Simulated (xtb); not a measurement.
# C3H12AlOP (Al(OPMe3)H3): GFN0-xTB

What is the vertical singlet–triplet gap of C3H12AlOP (Al(OPMe3)H3) at GFN0-xTB? 

The calculation is run with xtb 6.7.1.

15 further runs of the same task are left out: 15 set aside as unsound or not needed.

## 1. Starting point

C3H12AlOP has 18 atoms, charge 0, and is taken as a singlet. As SMILES, `[H][Al]([H])([H])<-[O-][P+](C)(C)C`. Geometry: a GFN2-xTB relaxation, a rough one for these elements and not checked as a minimum.

Some bond lengths: Al1–O2 1.835 Å, O2–P3 1.503 Å, P3–C4 1.815 Å, P3–C5 1.822 Å, P3–C6 1.814 Å, C4–H7 1.086 Å, C4–H8 1.089 Å, C4–H9 1.088 Å, C5–H10 1.088 Å, C5–H11 1.086 Å, C5–H12 1.088 Å, C6–H13 1.089 Å, C6–H14 1.088 Å, C6–H15 1.086 Å, Al1–H16 1.573 Å, Al1–H17 1.612 Å. Some angles: Al1–O2–P3 134.2°, O2–P3–C4 110.6°, O2–P3–C5 109.2°, O2–P3–C6 110.8°, C4–P3–C5 108.8°, C4–P3–C6 108.6°, C5–P3–C6 108.8°, O2–Al1–H16 99.2°, O2–Al1–H17 99.5°, O2–Al1–H18 99.3°.

## 2. Energy and gradient at GFN0-xTB

struc.xyz

```xyz
18
start
Al     0.81251000    -1.18263000    -2.30308000
O      0.70024000    -0.96310000    -0.48497000
P     -0.00268000     0.01823000     0.41056000
C      0.63533000     1.69602000     0.14319000
C      0.28072000    -0.44907000     2.14847000
C     -1.78806000     0.01873000     0.08781000
H      0.13009000     2.42555000     0.76961000
H      0.48600000     1.92585000    -0.91101000
H      1.70374000     1.69688000     0.35083000
H      1.35158000    -0.44544000     2.34118000
H     -0.21769000     0.24281000     2.82131000
H     -0.10061000    -1.45608000     2.30470000
H     -1.91548000     0.23705000    -0.97158000
H     -2.17591000    -0.97891000     0.28515000
H     -2.30925000     0.75197000     0.69650000
H      2.37438000    -1.10570000    -2.46863000
H     -0.01108000     0.11890000    -2.77816000
H      0.04615000    -2.55108000    -2.44190000
```

Run with:

```console
xtb struc.xyz --grad --gfn 0 > struc.out
```

The program printed:

```text
* xtb version 6.7.1
[...]
          :  # basis functions                  60          :
[...]
          :  # electrons                        38          :
[...]
 Zeroth order Hamiltonian       ...        0 min,  0.001 sec ( 11.946%)
[...]
         ::                     SUMMARY                     ::
         :::::::::::::::::::::::::::::::::::::::::::::::::::::
         :: total energy             -20.217190619794 Eh    ::
         :: gradient norm              0.036474552539 Eh/a0 ::
         :: HOMO-LUMO gap              6.370644034585 eV    ::
         ::.................................................::
         :: H0 energy                -20.366287713409 Eh    ::
         :: repulsion energy           0.250546547284 Eh    ::
         :: electrostat energy        -0.095269573842 Eh    ::
         :: -> Gsolv                   0.000000000000 Eh    ::
         ::    -> Gsasa                0.000000000000 Eh    ::
         ::    -> Gshift               0.000000000000 Eh    ::
         :: dispersion energy         -0.006179879827 Eh    ::
         :: short-range corr.         -0.000000000000 Eh    ::
         :: add. restraining           0.000000000000 Eh    ::
         :: total charge               0.000000000000 e     ::
         :::::::::::::::::::::::::::::::::::::::::::::::::::::
[...]
        19        2.0000           -0.4326703             -11.7736 (HOMO)
        20                         -0.1985535              -5.4029 (LUMO)
[...]
     #   Z          covCN         q      C6AA      α(0)
     1  13          3.659     0.296   139.734    23.019
     2   8          1.536    -0.486    22.527     6.414
     3  15          3.926     0.432   145.735    21.631
     4   6          3.701    -0.504    36.131     8.695
     5   6          3.701    -0.488    35.619     8.633
     6   6          3.701    -0.505    36.174     8.700
     7   1          0.926     0.142     1.446     1.881
     8   1          0.928     0.149     1.397     1.848
     9   1          0.927     0.155     1.355     1.821
    10   1          0.927     0.156     1.352     1.819
    11   1          0.926     0.138     1.478     1.901
    12   1          0.927     0.156     1.354     1.819
    13   1          0.928     0.149     1.399     1.850
    14   1          0.927     0.155     1.360     1.823
[...]
     #   Z sym  total        # sym  WBO       # sym  WBO       # sym  WBO
 ---------------------------------------------------------------------------
     1  13      3.262 --    18      0.884    16      0.883    17      0.882
                             2      0.596
     2   8      2.340 --     3      1.577     1      0.596
     3  15      4.618 --     2      1.577     6      0.972     4      0.972
                             5      0.968
     4   6      3.974 --     3      0.972     7      0.966     9      0.962
                             8      0.956
     5   6      3.973 --     3      0.968    11      0.965    10      0.963
                            12      0.963
     6   6      3.974 --     3      0.972    15      0.966    14      0.962
                            13      0.954
     7   1      0.979 --     4      0.966
     8   1      0.977 --     4      0.956
[...]
          | TOTAL ENERGY              -20.217190619794 Eh   |
          | GRADIENT NORM               0.036474552539 Eh/α |
          | HOMO-LUMO GAP               6.370644034585 eV   |
           -------------------------------------------------
[...]
```

Standard error:

```text
normal termination of xtb
```

Wall time 0.03 s (1 thread of Arm Neoverse V1, shared host).

## 3. The triplet at the same level

.CHRG

```
0
```

.UHF

```
2
```

struc.tmol

```
$coord
      1.535421373520     -2.234846806766     -4.352190443103  al
      1.323261821508     -1.819995230627     -0.916460478660  o
     -0.005064466014      0.034449707252      0.775845957726  p
      1.200599698758      3.205013301888      0.270589883785  c
      0.530483917705     -0.848619310786      4.060019886975  c
     -3.378943694398      0.035394570314      0.165936851003  c
      0.245834471553      4.583625201586      1.454352122773  h
      0.918406896568      3.639329057111     -1.721559396795  h
      3.219601987570      3.206638466355      0.662972616302  h
      2.554116035522     -0.841759604953      4.424189008451  h
     -0.411374480070      0.458844400320      5.331503212668  h
     -0.190125345399     -2.751592415545      4.355251799425  h
     -3.619732597198      0.447959577843     -1.836020108164  h
     -4.111873971834     -1.849871800657      0.538855404437  h
     -4.363850053292      1.421017353935      1.316194245802  h
      4.486927915789     -2.089470175999     -4.665034603035  h
     -0.020938165461      0.224688436218     -5.249961530390  h
      0.087210860651     -4.820842522010     -4.614522223724  h
$end
```

Run with:

```console
xtb struc.tmol --json --gfn0 --grad > run.log 2> xtb.err
```

The program printed, cut to the lines that bear on the results:

```text
* xtb version 6.7.1
[...]
[WARNING] Please study the warnings concerning your input carefully
-1- prog_main_parseArguments: The use of '--gfn0' is discouraged, please use '--gfn 0' next time
########################################################################
[...]
          :  # basis functions                  60          :
[...]
          :  # electrons                        38          :
[...]
 Zeroth order Hamiltonian       ...        0 min,  0.001 sec ( 12.152%)
[...]
         ::                     SUMMARY                     ::
         :::::::::::::::::::::::::::::::::::::::::::::::::::::
         :: total energy             -19.984324290312 Eh    ::
         :: gradient norm              0.058786580877 Eh/a0 ::
         :: HOMO-LUMO gap              0.315356890611 eV    ::
         ::.................................................::
         :: H0 energy                -20.133421383921 Eh    ::
         :: repulsion energy           0.250546547277 Eh    ::
         :: electrostat energy        -0.095269573841 Eh    ::
         :: -> Gsolv                   0.000000000000 Eh    ::
         ::    -> Gsasa                0.000000000000 Eh    ::
         ::    -> Gshift               0.000000000000 Eh    ::
         :: dispersion energy         -0.006179879827 Eh    ::
         :: short-range corr.         -0.000000000000 Eh    ::
         :: add. restraining           0.000000000000 Eh    ::
         :: total charge               0.000000000000 e     ::
         :::::::::::::::::::::::::::::::::::::::::::::::::::::
[...]
        20        0.9978           -0.1985535              -5.4029 (HOMO)
        21        0.0022           -0.1869643              -5.0876 (LUMO)
[...]
          | TOTAL ENERGY              -19.984324290312 Eh   |
          | GRADIENT NORM               0.058786580877 Eh/α |
          | HOMO-LUMO GAP               0.315356890611 eV   |
           -------------------------------------------------
[...]
```

Standard error:

```text
normal termination of xtb
```

It took 0.03 s on 1 thread of Arm Neoverse V1, shared host.

## 4. Outcome

Level: GFN0-xTB.

```
                                        quantity          value
                           singlet: total energy   -20.21719 Eh
                          singlet: dipole moment        10.58 D
                            singlet: HOMO energy      -11.77 eV
                            singlet: LUMO energy       -5.40 eV
                          singlet: HOMO–LUMO gap        6.37 eV
                      singlet: dispersion energy  -16.23 kJ/mol
               singlet: largest force on an atom     1.140 eV/Å
         singlet: mean polarisability (D4 model)    102.7 bohr³
                           triplet: total energy   -19.98432 Eh
                          triplet: dipole moment        22.80 D
            triplet: HOMO energy (partly filled)       -5.40 eV
                            triplet: LUMO energy       -5.09 eV
                      triplet: dispersion energy  -16.23 kJ/mol
               triplet: largest force on an atom     2.216 eV/Å
         triplet: mean polarisability (D4 model)    102.7 bohr³
vertical energy of the triplet above the singlet       6.337 eV
```

In words: The method runs without spin polarisation, so open shells lack the exchange term that lowers high spin: such gaps come out too high and can have the wrong sign. The largest force (singlet) is 1.14 eV/Å: the shape isn't a stationary point for this species at this level. At this shape the triplet lies 6.34 eV (611 kJ/mol) above the singlet.
